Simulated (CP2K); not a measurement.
# GeNH3 (SMILES [NH2][GeH]): GFN0-xTB

Aim: the energy difference between two shapes of GeNH3 at GFN0-xTB, from 2 runs. 

The calculation is run with CP2K 2026.2.

1 further run of the same task is left out (it didn't finish).

## (1) The molecule

GeNH3 has 5 atoms, charge 0, and is taken as a singlet. As SMILES, `[NH2][GeH]`. The shape is that of a PBE0-D4/def2-TZVP optimisation. This is one conformer, not always the lowest.

Bond lengths: N1–Ge2 1.816 Å, N1–H3 1.008 Å, N1–H4 1.007 Å, Ge2–H5 1.602 Å. Angles: N1–Ge2–H5 92.6°, Ge2–N1–H3 121.9°, Ge2–N1–H4 125.6°, H3–N1–H4 112.5°.

## (2) The energy at GFN0-xTB

File molecule.xyz:

```xyz
5

N     -0.084100    -0.602200     0.097400
Ge     0.988800     0.853400     0.259800
H      0.180600    -1.502000     0.465300
H     -0.985000    -0.620100    -0.352500
H     -0.050300     1.797200    -0.511300
```

File run.inp:

```
&FORCE_EVAL
   METHOD Quickstep
   &DFT
      CHARGE 0
      MULTIPLICITY 1
      &QS
         METHOD XTB
         EPS_DEFAULT 1.0E-10
         &XTB
            GFN_TYPE 0
            CHECK_ATOMIC_CHARGES F
         &END XTB
      &END QS
      &POISSON
         PERIODIC NONE
         POISSON_SOLVER ANALYTIC
      &END POISSON
      &SCF
         SCF_GUESS ATOMIC
         EPS_SCF 1.0E-06
         MAX_SCF 150
         ADDED_MOS 2
         &DIAGONALIZATION
            ALGORITHM STANDARD
         &END DIAGONALIZATION
         &MIXING
            METHOD DIRECT_P_MIXING
            ALPHA 0.4
         &END MIXING
      &END SCF
      &PRINT
         &MOMENTS
            PERIODIC F
            REFERENCE COM
            MAX_MOMENT 1
         &END MOMENTS
         &MO ON
            ENERGIES T
            OCCUPATION_NUMBERS T
            NDIGITS 6
            &EACH
               QS_SCF 0
            &END EACH
            ADD_LAST NUMERIC
         &END MO
         &HIRSHFELD OFF
         &END HIRSHFELD
      &END PRINT
   &END DFT
   &SUBSYS
      &CELL
         ABC [angstrom] 14 15.3 13
         PERIODIC NONE
      &END CELL
      &TOPOLOGY
         COORD_FILE_NAME molecule.xyz
         COORD_FILE_FORMAT XYZ
         &CENTER_COORDINATES
         &END CENTER_COORDINATES
      &END TOPOLOGY
   &END SUBSYS
&END FORCE_EVAL

&GLOBAL
   PROJECT_NAME run
   RUN_TYPE ENERGY
   PRINT_LEVEL MEDIUM
&END GLOBAL
```

Started as:

```console
$ OMP_NUM_THREADS=1 cp2k.psmp run.inp > run.out
```

Output:

```text
CP2K| version string:                                       CP2K version 2026.2
[...]
 GLOBAL| Method name                                                        CP2K
[...]
 GLOBAL| Run type                                                         ENERGY
[...]
                             - Atoms:                                          5
[...]
                             - Spherical basis functions:                     19
[...]
 Number of electrons:                                                         12
[...]
 TB_DIPOLE| Moment [Debye]          1.20287627      -0.72426899       0.79664243
 TB_DIPOLE| Derivative [a.u.]       0.00000000       0.00000000       0.00000000
[...]
 ENERGY| Total FORCE_EVAL ( QS ) energy [hartree]             -6.608776977434057
[...]
```

Run time: 0.86 s. Hardware: 1 thread of AMD EPYC 9R45 (Zen 5), shared host; peak memory 0.19 GiB.

## (3) The distorted shape at the same level

File molecule.xyz:

```xyz
5

N      0.068120    -0.564544     0.033002
Ge     0.971828     0.870892     0.311828
H      0.175986    -1.523154     0.468441
H     -1.058028    -0.536985    -0.225603
H     -0.033731     1.813563    -0.517703
```

File mol.inp:

```
&FORCE_EVAL
 METHOD QS
 &DFT
  &QS
   METHOD XTB
   EPS_DEFAULT 1.0E-10
   &XTB
    GFN_TYPE 0
    CHECK_ATOMIC_CHARGES F
   &END XTB
  &END QS
  &POISSON
   PERIODIC NONE
   POISSON_SOLVER ANALYTIC
  &END POISSON
  &SCF
   SCF_GUESS ATOMIC
   EPS_SCF 1.0E-06
   MAX_SCF 150
   ADDED_MOS 2
   &DIAGONALIZATION
    ALGORITHM STANDARD
   &END DIAGONALIZATION
   &MIXING
    METHOD DIRECT_P_MIXING
    ALPHA 0.4
   &END MIXING
  &END SCF
  &PRINT
   &MOMENTS
    PERIODIC F
    REFERENCE COM
    MAX_MOMENT 1
   &END MOMENTS
   &MO ON
    ENERGIES T
    OCCUPATION_NUMBERS T
    NDIGITS 6
    &EACH
     QS_SCF 0
    &END EACH
    ADD_LAST NUMERIC
   &END MO
   &HIRSHFELD OFF
   &END HIRSHFELD
  &END PRINT
 &END DFT
 &SUBSYS
  &CELL
   ABC 14 15.3 13
   PERIODIC NONE
  &END CELL
  &TOPOLOGY
   COORD_FILE_NAME molecule.xyz
   COORD_FILE_FORMAT XYZ
   &CENTER_COORDINATES
   &END CENTER_COORDINATES
  &END TOPOLOGY
 &END SUBSYS
&END FORCE_EVAL

&GLOBAL
 PROJECT_NAME mol
 RUN_TYPE ENERGY
 PRINT_LEVEL MEDIUM
&END GLOBAL
```

Started as:

```console
$ OMP_NUM_THREADS=1 cp2k.psmp -i mol.inp -o mol.out
```

Output:

```text
CP2K| version string:                                       CP2K version 2026.2
[...]
 GLOBAL| Method name                                                        CP2K
[...]
 GLOBAL| Run type                                                         ENERGY
[...]
                             - Atoms:                                          5
[...]
                             - Spherical basis functions:                     19
[...]
 Number of electrons:                                                         12
[...]
 TB_DIPOLE| Moment [Debye]          0.46701404      -1.35181880       1.03381415
 TB_DIPOLE| Derivative [a.u.]       0.00000000       0.00000000       0.00000000
[...]
 ENERGY| Total FORCE_EVAL ( QS ) energy [hartree]             -6.592876812065454
[...]
```

Wall time 0.84 s (1 thread of AMD EPYC 9R45 (Zen 5), shared host); peak memory 0.19 GiB.

## (4) Summary of results

Level: GFN0-xTB.

| quantity | value |
| --- | --- |
| first shape: total energy | -6.60878 Eh |
| first shape: dipole moment (from atomic charges alone) | 1.61 D |
| first shape: HOMO energy | -11.77 eV |
| first shape: LUMO energy | -8.07 eV |
| first shape: HOMO–LUMO gap | 3.71 eV |
| first shape: dispersion energy | -2.02 kJ/mol |
| distorted shape: total energy | -6.59288 Eh |
| distorted shape: dipole moment (from atomic charges alone) | 1.76 D |
| distorted shape: HOMO energy | -11.61 eV |
| distorted shape: LUMO energy | -7.92 eV |
| distorted shape: HOMO–LUMO gap | 3.69 eV |
| distorted shape: dispersion energy | -1.99 kJ/mol |
| energy change with the atoms displaced | 0.433 eV |

What this shows: With the atoms displaced the energy rises by 0.43 eV (10.0 kcal/mol). The first shape isn't relaxed at this level, so the change isn't measured from a minimum. The dipole (first shape) comes from point charges on the atoms alone, without atomic dipoles, so it is partial. The dipole (distorted shape) comes from point charges on the atoms alone, without atomic dipoles, so it is partial.
